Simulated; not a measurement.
# H10O3Si4: levels of theory, part 2 of 3

The task, for H10O3Si4: compare levels of theory; the runs are relaxing the atoms and phonons.

DFT PBE, Gaussian basis def2-SVP, and further levels as typed in the inputs. Earlier steps stand in the parts before.

**3. Phonons**

It takes the final geometry of step 2.

Input file input.yaml:

```yaml
crystal:
  periodic: [false, false, false]
  atoms:
    - { symbol: Si, position_ang: [0.09687949, 0.50528955, -0.82715695] }
    - { symbol: O, position_ang: [-0.90375374, 1.40017481, 0.15213133] }
    - { symbol: Si, position_ang: [-0.85208545, 2.31616182, 1.56168105] }
    - { symbol: O, position_ang: [-0.54310766, -1.01599686, -1.01940819] }
    - { symbol: Si, position_ang: [-1.92628655, -1.89421779, -0.63977159] }
    - { symbol: O, position_ang: [1.59370944, 0.38420883, -0.1160844] }
    - { symbol: Si, position_ang: [2.70971692, -0.78009643, 0.36066471] }
    - { symbol: H, position_ang: [0.2239071, 1.16676879, -2.15259531] }
    - { symbol: H, position_ang: [0.07441977, 3.48933502, 1.39771533] }
    - { symbol: H, position_ang: [-2.24424231, 2.80887872, 1.82483411] }
    - { symbol: H, position_ang: [-0.3902142, 1.48037063, 2.72395709] }
    - { symbol: H, position_ang: [-3.13879822, -1.27630117, -1.27977692] }
    - { symbol: H, position_ang: [-1.73205547, -3.28381027, -1.17028152] }
    - { symbol: H, position_ang: [-2.12899189, -1.95201512, 0.84964103] }
    - { symbol: H, position_ang: [3.87157996, -0.05867628, 0.97692988] }
    - { symbol: H, position_ang: [3.18312106, -1.57684513, -0.8236706] }
    - { symbol: H, position_ang: [2.10620073, -1.71322914, 1.37446895] }
basis:
  gaussian: { orbitals: def2-SVP }
hamiltonian:
  xc: pbe
phonons: {}
```

Run with:

```console
$ dft run input.yaml --threads 4 --pin off --max-ram 10240MiB --backend cpu --events-out ev --progress --plain --runs-dir out
```

Output, shortened:

```text
Warning: RAYON_NUM_THREADS=4 ignored (pool sized by the plan → 4); use --threads N
[...]
Functional definition: PBE
[...]
1793 factors; their error is unknown
[...]
mean field -37782.41179645 eV, -1388.4780236810 hartree, gradient 2.9e-5 eV, S^2 0.000000; 0 other end points of the search recorded, 0 dependent functions left out
[...]
reference -37782.41185084 eV, -1388.4780256799 hartree; 45, 45 occupied and 119, 119 virtual orbitals, 1793 factors
[...]
1793 factors; their error is unknown
mean field -37782.41168224 eV, -1388.4780194839 hartree, gradient 9.2e-7 eV, S^2 0.000000; 0 other end points of the search recorded, 0 dependent functions left out
[...]
reference -37782.41173663 eV, -1388.4780214827 hartree; 45, 45 occupied and 119, 119 virtual orbitals, 1793 factors
[...]
1793 factors; their error is unknown
mean field -37782.41174751 eV, -1388.4780218826 hartree, gradient 2.8e-6 eV, S^2 0.000000; 0 other end points of the search recorded, 0 dependent functions left out
```

**4. More of the same log: pbeSVP-v**

The log, continued, shortened:

```text
[...]
reference -37782.41180191 eV, -1388.4780238816 hartree; 45, 45 occupied and 119, 119 virtual orbitals, 1793 factors
[...]
1793 factors; their error is unknown
mean field -37782.41174396 eV, -1388.4780217519 hartree, gradient 5.8e-7 eV, S^2 0.000000; 0 other end points of the search recorded, 0 dependent functions left out
[...]
reference -37782.41183422 eV, -1388.4780250689 hartree; 45, 45 occupied and 119, 119 virtual orbitals, 1793 factors
[...]
1793 factors; their error is unknown
mean field -37782.41178177 eV, -1388.4780231416 hartree, gradient 1.6e-6 eV, S^2 0.000000; 0 other end points of the search recorded, 0 dependent functions left out
[...]
reference -37782.41183616 eV, -1388.4780251404 hartree; 45, 45 occupied and 119, 119 virtual orbitals, 1793 factors
```

**5. The log goes on: pbeSVP-v**

The log, continued, shortened:

```text
[...]
1793 factors; their error is unknown
[...]
mean field -37782.41178187 eV, -1388.4780231452 hartree, gradient 1.8e-6 eV, S^2 0.000000; 0 other end points of the search recorded, 0 dependent functions left out
[...]
reference -37782.41183627 eV, -1388.4780251442 hartree; 45, 45 occupied and 119, 119 virtual orbitals, 1793 factors
[...]
1793 factors; their error is unknown
[...]
Atom 13 at    -2.128992    -1.952015     0.849641 Å, force    -0.000845     0.001013     0.001194 eV/Å
Atom 14 at     3.871580    -0.058676     0.976930 Å, force     0.001063     0.000693     0.000227 eV/Å
Atom 15 at     3.183121    -1.576845    -0.823671 Å, force     0.000080    -0.001044    -0.001210 eV/Å
Atom 16 at     2.106201    -1.713229     1.374469 Å, force    -0.000779    -0.001334     0.000305 eV/Å
Dipole moment:    -0.008731    -0.047073     0.095154 e Å
[...]
```

Run time: 2.7 min. Hardware: 4 threads of Arm Neoverse V1, shared host; peak memory 0.25 GiB.

**6. Relaxing the atoms: PBE, Gaussian basis def2-TZVP**

It takes the final geometry of step 2.

Edit input.yaml of step 3 so:

```diff
@@ -21,5 +21,7 @@
 basis:
-  gaussian: { orbitals: def2-SVP }
+  gaussian: { orbitals: def2-TZVP }
 hamiltonian:
   xc: pbe
-phonons: {}
+relax:
+  f_tol: 0.003
+  max_steps: 100
```

Run with:

```console
$ dft run input.yaml --threads 4 --pin off --max-ram 10240MiB --backend cpu --events-out ev --progress --plain --runs-dir out
```

Output, shortened:

```text
Warning: RAYON_NUM_THREADS=4 ignored (pool sized by the plan → 4); use --threads N
[...]
[... 1 set-up line as earlier in the session ...]
[...]
1901 factors; their error is unknown
[...]
mean field -37801.78824667 eV, -1389.1900950929 hartree, gradient 3.1e-5 eV, S^2 0.000000; 0 other end points of the search recorded, 0 dependent functions left out
[...]
reference -37801.78831302 eV, -1389.1900975312 hartree; 45, 45 occupied and 256, 256 virtual orbitals, 1901 factors
[...]
Atom 12 at    -1.722315    -3.325290    -1.075366 Å, force     0.000319    -0.000903    -0.000111 eV/Å
Atom 13 at    -2.502757    -1.866363     0.719973 Å, force    -0.000034    -0.000147     0.001199 eV/Å
Atom 14 at     3.849376    -0.091814     1.071393 Å, force     0.000515     0.000387     0.000851 eV/Å
Atom 15 at     3.357808    -1.331078    -0.973791 Å, force     0.000912     0.000187    -0.001371 eV/Å
Atom 16 at     2.293251    -1.972596     1.122779 Å, force    -0.000433    -0.000592     0.001579 eV/Å
Dipole moment:    -0.004329    -0.023301     0.046694 e Å
```

Run time: 2.4 min. Hardware: 4 threads of Arm Neoverse V1, shared host; peak memory 0.56 GiB.

The steps of the relaxation:

```
step  energy from step 1 (eV)  largest force component (eV/Å)
   1                   0.0000                          0.6150
   2                  -0.0370                          0.3474
   3                  -0.0501                          0.0529
   4                  -0.0517                          0.0437
   5                  -0.0529                          0.0086
   6                  -0.0526                          0.0261
   7                  -0.0530                          0.0034
   8                  -0.0536                          0.0316
   9                  -0.0538                          0.0560
  10                  -0.0541                          0.0318
  11                  -0.0542                          0.0401
  12                  -0.0545                          0.0196
  13                  -0.0546                          0.0210
  14                  -0.0547                          0.0132
  15                  -0.0548                          0.0061
  16                  -0.0548                          0.0061
  17                  -0.0548                          0.0052
  18                  -0.0548                          0.0046
  19                  -0.0548                          0.0046
  20                  -0.0549                          0.0100
  21                  -0.0549                          0.0104
  22                  -0.0549                          0.0090
  23                  -0.0549                          0.0080
  24                  -0.0549                          0.0060
  25                  -0.0549                          0.0031
  26                  -0.0549                          0.0017
```

Step 1 is the start. Step 6 was tried and not accepted.

Before: Bond lengths (14 of 16 bonds, heavy atoms first): Si1–O2 1.662 Å, O2–Si3 1.682 Å, Si1–O4 1.662 Å, O4–Si5 1.682 Å, Si1–O6 1.662 Å, O6–Si7 1.682 Å, Si1–H8 1.487 Å, Si3–H9 1.504 Å, Si3–H10 1.500 Å, Si3–H11 1.504 Å, Si5–H12 1.504 Å, Si5–H13 1.500 Å, Si5–H14 1.504 Å, Si7–H15 1.500 Å. Angles (14 of 27 angles, heavy atoms first): Si1–O2–Si3 140.2°, O2–Si1–O4 109.2°, O2–Si1–O6 109.2°, O4–Si1–O6 109.3°, Si1–O4–Si5 140.2°, Si1–O6–Si7 140.3°, O2–Si1–H8 109.7°, O4–Si1–H8 109.7°, O6–Si1–H8 109.7°, O2–Si3–H9 110.6°, O2–Si3–H10 107.3°, O2–Si3–H11 110.8°, O4–Si5–H12 110.6°, O4–Si5–H13 107.3°.

After: Bond lengths (14 of 16 bonds, heavy atoms first): Si1–O2 1.638 Å, O2–Si3 1.657 Å, Si1–O4 1.638 Å, O4–Si5 1.657 Å, Si1–O6 1.638 Å, O6–Si7 1.657 Å, Si1–H8 1.481 Å, Si3–H9 1.495 Å, Si3–H10 1.492 Å, Si3–H11 1.494 Å, Si5–H12 1.495 Å, Si5–H13 1.492 Å, Si5–H14 1.494 Å, Si7–H15 1.492 Å. Angles (14 of 27 angles, heavy atoms first): Si1–O2–Si3 144.0°, O2–Si1–O4 109.6°, O2–Si1–O6 109.6°, O4–Si1–O6 109.6°, Si1–O4–Si5 144.1°, Si1–O6–Si7 144.1°, O2–Si1–H8 109.4°, O4–Si1–H8 109.4°, O6–Si1–H8 109.4°, O2–Si3–H9 110.3°, O2–Si3–H10 107.4°, O2–Si3–H11 110.5°, O4–Si5–H12 110.3°, O4–Si5–H13 107.4°.

**7. Phonons**

It takes the final geometry of step 6.

Input file input.yaml:

```yaml
crystal:
  periodic: [false, false, false]
  atoms:
    - { symbol: Si, position_ang: [0.07997633, 0.41907925, -0.65391858] }
    - { symbol: O, position_ang: [-0.86169218, 1.33680029, 0.32219172] }
    - { symbol: Si, position_ang: [-0.8393299, 2.41738108, 1.5786488] }
    - { symbol: O, position_ang: [-0.60278864, -1.05705939, -0.84502354] }
    - { symbol: Si, position_ang: [-2.01330293, -1.91355114, -0.69124947] }
    - { symbol: O, position_ang: [1.56566631, 0.25381209, 0.01472535] }
    - { symbol: Si, position_ang: [2.79209283, -0.82048487, 0.31218067] }
    - { symbol: H, position_ang: [0.20607024, 1.07675727, -1.97477754] }
    - { symbol: H, position_ang: [-0.10480424, 3.65778989, 1.18321985] }
    - { symbol: H, position_ang: [-2.25588871, 2.754656, 1.90244355] }
    - { symbol: H, position_ang: [-0.17884544, 1.81413693, 2.77581386] }
    - { symbol: H, position_ang: [-3.0625178, -1.35217641, -1.59596414] }
    - { symbol: H, position_ang: [-1.72231472, -3.32528978, -1.07536621] }
    - { symbol: H, position_ang: [-2.50275715, -1.86636338, 0.71997268] }
    - { symbol: H, position_ang: [3.84937573, -0.09181425, 1.07139325] }
    - { symbol: H, position_ang: [3.35780783, -1.33107788, -0.97379146] }
    - { symbol: H, position_ang: [2.29325143, -1.97259573, 1.12277922] }
basis:
  gaussian: { orbitals: def2-TZVP }
hamiltonian:
  xc: pbe
phonons: {}
```

Run with:

```console
$ dft run input.yaml --threads 4 --pin off --max-ram 10240MiB --backend cpu --events-out ev --progress --plain --runs-dir out
```

Output, shortened:

```text
Warning: RAYON_NUM_THREADS=4 ignored (pool sized by the plan → 4); use --threads N
[...]
[... 1 set-up line as earlier in the session ...]
[...]
1901 factors; their error is unknown
[...]
mean field -37801.84319290 eV, -1389.1921143293 hartree, gradient 7.4e-5 eV, S^2 0.000000; 0 other end points of the search recorded, 0 dependent functions left out
[...]
reference -37801.84325975 eV, -1389.1921167862 hartree; 45, 45 occupied and 256, 256 virtual orbitals, 1901 factors
[...]
1901 factors; their error is unknown
mean field -37801.84306132 eV, -1389.1921094940 hartree, gradient 1.5e-6 eV, S^2 0.000000; 0 other end points of the search recorded, 0 dependent functions left out
[...]
reference -37801.84312818 eV, -1389.1921119510 hartree; 45, 45 occupied and 256, 256 virtual orbitals, 1901 factors
[...]
1901 factors; their error is unknown
mean field -37801.84314972 eV, -1389.1921127428 hartree, gradient 9.5e-7 eV, S^2 0.000000; 0 other end points of the search recorded, 0 dependent functions left out
[...]
```

**8. More of the same log: pbeTZVP-v**

The log, continued, shortened:

```text
reference -37801.84321658 eV, -1389.1921151998 hartree; 45, 45 occupied and 256, 256 virtual orbitals, 1901 factors
[...]
1901 factors; their error is unknown
mean field -37801.84314083 eV, -1389.1921124160 hartree, gradient 9.4e-7 eV, S^2 0.000000; 0 other end points of the search recorded, 0 dependent functions left out
[...]
reference -37801.84320768 eV, -1389.1921148728 hartree; 45, 45 occupied and 256, 256 virtual orbitals, 1901 factors
[...]
reference -37801.84324585 eV, -1389.1921162754 hartree; 45, 45 occupied and 256, 256 virtual orbitals, 1901 factors
[...]
1901 factors; their error is unknown
mean field -37801.84316692 eV, -1389.1921133746 hartree, gradient 2.4e-6 eV, S^2 0.000000; 0 other end points of the search recorded, 0 dependent functions left out
[...]
reference -37801.84323377 eV, -1389.1921158315 hartree; 45, 45 occupied and 256, 256 virtual orbitals, 1901 factors
[...]
```

**9. The log goes on: pbeTZVP-v**

Output, continued, shortened:

```text
1901 factors; their error is unknown
[...]
mean field -37801.84317238 eV, -1389.1921135754 hartree, gradient 2.0e-6 eV, S^2 0.000000; 0 other end points of the search recorded, 0 dependent functions left out
[...]
reference -37801.84323924 eV, -1389.1921160324 hartree; 45, 45 occupied and 256, 256 virtual orbitals, 1901 factors
[...]
1901 factors; their error is unknown
[...]
WARN: phonons: modes at or below zero, which the zero-point energy, F, S and C_V leave out: 2, the lowest at -10.77 cm⁻¹. A minimum has none, and a first-order saddle one
[...]
Atom 12 at    -1.722315    -3.325290    -1.075366 Å, force     0.000320    -0.000903    -0.000110 eV/Å
Atom 13 at    -2.502757    -1.866363     0.719973 Å, force    -0.000032    -0.000143     0.001200 eV/Å
Atom 14 at     3.849376    -0.091814     1.071393 Å, force     0.000515     0.000386     0.000851 eV/Å
Atom 15 at     3.357808    -1.331078    -0.973791 Å, force     0.000911     0.000187    -0.001371 eV/Å
Atom 16 at     2.293251    -1.972596     1.122779 Å, force    -0.000434    -0.000592     0.001578 eV/Å
Dipole moment:    -0.004329    -0.023300     0.046694 e Å
[...]
```

It took 5.6 min on 4 threads of Arm Neoverse V1, shared host; peak memory 0.55 GiB.

(Part 2 of 3 ends here.)
